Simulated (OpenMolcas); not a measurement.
# Pd²⁺ with 6 ligands (ammonia): CASSCF and CASPT2 levels and susceptibility, part 2 of 2

Aim: the ligand-field states of Pd²⁺ in this surrounding, its lowest levels with spin-orbit coupling and its magnetic susceptibility.

OpenMolcas 26.06; ANO-RCC-VDZP, DKH2, active space 8 electrons in 5 orbitals (4d), orbitals: per spin and parity. Surroundings: 6 ligands (ammonia) in tetragonal octahedron coordination (Ci) at 2.14 Å, the axial distance 2.033 Å. Ligand basis ANO-RCC-VDZP.

## (7) CASPT2: IPEA 0.25, imaginary shift 0.1 (closed shells correlated: none of the metal, with ligand shells; the Frozen line counts the rest)

File a.inp:

```
>>> COPY JOB001 $Project.JobIph
&CASPT2
Multistate=10 1 2 3 4 5 6 7 8 9 10
NoMult
Frozen=12 12
IPEA=0.25
Imaginary=0.1
MaxIter=60
WThr=0.0 0.3 0.05
PrWF=0.5
NoMix
>>> COPY JOB002 $Project.JobIph
&CASPT2
Multistate=15 1 2 3 4 5 6 7 8 9 10 11 12 13 14 15
NoMult
Frozen=12 12
IPEA=0.25
Imaginary=0.1
MaxIter=60
WThr=0.0 0.3 0.05
PrWF=0.5
NoMix
```

What it wrote:

```text
Orbital specifications:
      -----------------------

      Symmetry species                           1   2
                                                ag  au
      Frozen orbitals                           12  12
      Inactive orbitals                         12  12
      Active orbitals                            5   0
      Secondary orbitals                        79  85
      Deleted orbitals                           0   0
      Number of basis functions                108 109
Type of calculation                        SS-CASPT2
      Fock operator                              state-specific
      IPEA shift                                 0.25
      Real shift                                 0.00
      Imaginary shift                            0.10
      The input orbitals will be transformed to quasi-canonical
Reference energy:       -5378.9379320362
      E2 (Non-variational):      -1.5028755761
      Shift correction:          -0.0015156642
      E2 (Variational):          -1.5043912403
      Total energy:           -5380.4423232766
      Residual norm:              0.0000008134
      Reference weight:           0.69179
      Contributions to the CASPT2 correlation energy
      Active & Virtual Only:         -0.1747233095
      One Inactive Excited:          -0.1533982458
      Two Inactive Excited:          -1.1747540208
Reference energy:       -5378.8327422942
      E2 (Non-variational):      -1.4799188478
      Shift correction:          -0.0014410978
      E2 (Variational):          -1.4813599456
      Total energy:           -5380.3141022398
      Residual norm:              0.0000006314
      Reference weight:           0.69754
      Contributions to the CASPT2 correlation energy
      Active & Virtual Only:         -0.1680607922
      One Inactive Excited:          -0.1521321157
      Two Inactive Excited:          -1.1597259399
::    CASPT2 Root  1     Total energy:  -5380.44232328
::    CASPT2 Root  2     Total energy:  -5380.31410224
::    CASPT2 Root  3     Total energy:  -5380.30405035
::    CASPT2 Root  4     Total energy:  -5380.30397369
::    CASPT2 Root  5     Total energy:  -5380.27439983
::    CASPT2 Root  6     Total energy:  -5380.27424585
::    CASPT2 Root  7     Total energy:  -5380.25825793
::    CASPT2 Root  8     Total energy:  -5380.15364281
::    CASPT2 Root  9     Total energy:  -5380.15269253
::    CASPT2 Root 10     Total energy:  -5380.15265027
Orbital specifications:
      -----------------------

      Symmetry species                           1   2
                                                ag  au
      Frozen orbitals                           12  12
      Inactive orbitals                         12  12
      Active orbitals                            5   0
      Secondary orbitals                        79  85
      Deleted orbitals                           0   0
      Number of basis functions                108 109
Type of calculation                        SS-CASPT2
      Fock operator                              state-specific
      IPEA shift                                 0.25
      Real shift                                 0.00
      Imaginary shift                            0.10
      The input orbitals will be transformed to quasi-canonical
Reference energy:       -5378.8926360221
      E2 (Non-variational):      -1.5170277415
      Shift correction:          -0.0015549588
      E2 (Variational):          -1.5185827003
      Total energy:           -5380.4112187224
      Residual norm:              0.0000005273
      Reference weight:           0.68889
      Contributions to the CASPT2 correlation energy
      Active & Virtual Only:         -0.1763568113
      One Inactive Excited:          -0.1656597472
      Two Inactive Excited:          -1.1750111830
Reference energy:       -5378.8811077372
      E2 (Non-variational):      -1.5201233914
      Shift correction:          -0.0016172157
      E2 (Variational):          -1.5217406071
      Total energy:           -5380.4028483443
      Residual norm:              0.0000005248
      Reference weight:           0.68662
      Contributions to the CASPT2 correlation energy
      Active & Virtual Only:         -0.1762146296
      One Inactive Excited:          -0.1684013306
      Two Inactive Excited:          -1.1755074312
::    CASPT2 Root  1     Total energy:  -5380.41121872
::    CASPT2 Root  2     Total energy:  -5380.40284834
::    CASPT2 Root  3     Total energy:  -5380.34890701
::    CASPT2 Root  4     Total energy:  -5380.26913312
::    CASPT2 Root  5     Total energy:  -5380.26409128
::    CASPT2 Root  6     Total energy:  -5380.26368379
::    CASPT2 Root  7     Total energy:  -5380.24181216
::    CASPT2 Root  8     Total energy:  -5380.24140993
::    CASPT2 Root  9     Total energy:  -5380.23037262
::    CASPT2 Root 10     Total energy:  -5380.10409954
::    CASPT2 Root 11     Total energy:  -5380.10368522
::    CASPT2 Root 12     Total energy:  -5380.10298820
::    CASPT2 Root 13     Total energy:  -5380.10231909
::    CASPT2 Root 14     Total energy:  -5380.10198332
::    CASPT2 Root 15     Total energy:  -5380.03780060
```

This run took 2.9 min in all on 1 thread of Arm Neoverse V2, shared host.

SS-CASPT2: lowest energy less the reference's lowest, -1.5044 hartree; reference weights 0.687 to 0.701.

States without spin-orbit coupling:

| state | degeneracy | E (cm-1) |
| --- | --- | --- |
| triplet | 1 | 0 |
| singlet | 1 | 6827 |
| singlet | 1 | 8664 |
| singlet | 1 | 20503 |
| triplet | 1 | 28141 |
| triplet | 1 | 30347 |
| triplet | 1 | 30364 |
| triplet | 1 | 36855 |
| triplet | 1 | 36889 |
| singlet | 1 | 38011 |
| singlet | 1 | 39117 |
| singlet | 1 | 39207 |
| triplet | 1 | 40398 |
| singlet | 1 | 44007 |
| singlet | 1 | 44095 |
| singlet | 1 | 46518 |
| triplet | 1 | 63358 |
| triplet | 1 | 63567 |
| triplet | 1 | 63576 |
| singlet | 1 | 74232 |
| singlet | 1 | 74322 |
| singlet | 1 | 74475 |
| singlet | 1 | 74622 |
| singlet | 1 | 74696 |

With spin-orbit coupling:

```json
{"E (cm-1)": "0", "Degeneracy": "1", "2S+1": "3"}
{"E (cm-1)": "0", "Degeneracy": "1", "2S+1": "3"}
{"E (cm-1)": "2", "Degeneracy": "1", "2S+1": "3"}
{"E (cm-1)": "6790", "Degeneracy": "1", "2S+1": "1"}
{"E (cm-1)": "8610", "Degeneracy": "1", "2S+1": "1"}
{"E (cm-1)": "20440", "Degeneracy": "1", "2S+1": "1"}
{"E (cm-1)": "27880", "Degeneracy": "1", "2S+1": "3"}
{"E (cm-1)": "28040", "Degeneracy": "1", "2S+1": "3"}
{"E (cm-1)": "28040", "Degeneracy": "1", "2S+1": "3"}
{"E (cm-1)": "30230", "Degeneracy": "1", "2S+1": "3"}
{"E (cm-1)": "30430", "Degeneracy": "1", "2S+1": "3"}
{"E (cm-1)": "30490", "Degeneracy": "1", "2S+1": "3"}
{"E (cm-1)": "30570", "Degeneracy": "1", "2S+1": "3"}
{"E (cm-1)": "30580", "Degeneracy": "1", "2S+1": "3"}
{"E (cm-1)": "30650", "Degeneracy": "1", "2S+1": "3"}
{"E (cm-1)": "36510", "Degeneracy": "1", "2S+1": "3"}
{"E (cm-1)": "36620", "Degeneracy": "1", "2S+1": "3"}
{"E (cm-1)": "36940", "Degeneracy": "1", "2S+1": "3"}
{"E (cm-1)": "36980", "Degeneracy": "1", "2S+1": "3"}
{"E (cm-1)": "37570", "Degeneracy": "1", "2S+1": "3"}
{"E (cm-1)": "37800", "Degeneracy": "1", "2S+1": "3"}
{"E (cm-1)": "38300", "Degeneracy": "1", "2S+1": "1"}
{"E (cm-1)": "39410", "Degeneracy": "1", "2S+1": "1"}
{"E (cm-1)": "39490", "Degeneracy": "1", "2S+1": "1"}
```

Powder χT (cm³ K/mol): 1.03 at 2 K, 1.12 at 5 K, 1.14 at 10 K, 1.14 at 20 K, 1.15 at 50 K, 1.15 at 100 K, 1.15 at 150 K, 1.15 at 200 K, 1.15 at 250 K, 1.16 at 300 K.

## (8) The methods side by side

A. CASSCF
B. SS-CASPT2, IPEA 0.25, imaginary shift 0.1 (closed shells correlated: 4s 4p of the metal, with ligand shells; the Frozen line counts the rest)
C. SS-CASPT2, IPEA 0.25, imaginary shift 0.1 (closed shells correlated: none of the metal, with ligand shells; the Frozen line counts the rest)

```csv
method,ground state,first state of that spin (cm-1),first gap with spin-orbit (cm-1),χT at 300 K
A,triplet,triplet 23090,0.1,1.18
B,triplet,triplet 28220,0.1,1.16
C,triplet,triplet 28140,0.1,1.16
```

## (9) Summary of results

The summary covers parts 1 to 2.

| quantity | value |
| --- | --- |
| method | SS-CASPT2, IPEA 0.25, imaginary shift 0.1 (closed shells correlated: 4s 4p of the metal, with ligand shells; the Frozen line counts the rest) |
| spin-free ground state | triplet, 1-fold in its orbital part |
| first state of the same spin within the active space | triplet at 28200 cm⁻¹ |
| lowest level | 1-fold |
| next level | 0.1 cm⁻¹ |
| χT at 300 K | 1.16 cm³ K/mol |
| effective moment at 300 K | 3.04 μB |

Cost by method:

```csv
method,time of its own steps,time with the reference
A. CASSCF,39 s,39 s
"B. SS-CASPT2, IPEA 0.25, imaginary shift 0.1, +4s 4p",3.4 min,4.1 min
"C. SS-CASPT2, IPEA 0.25, imaginary shift 0.1, +none",2.9 min,3.5 min
```

Times are of one thread on a shared host.

In words: The spin-free ground state (triplet) is 1-fold and keeps the highest spin of the shell. χT at 300 K is 1.16, against 1.00 cm³ K/mol for the spin alone, so orbital moment adds to it.
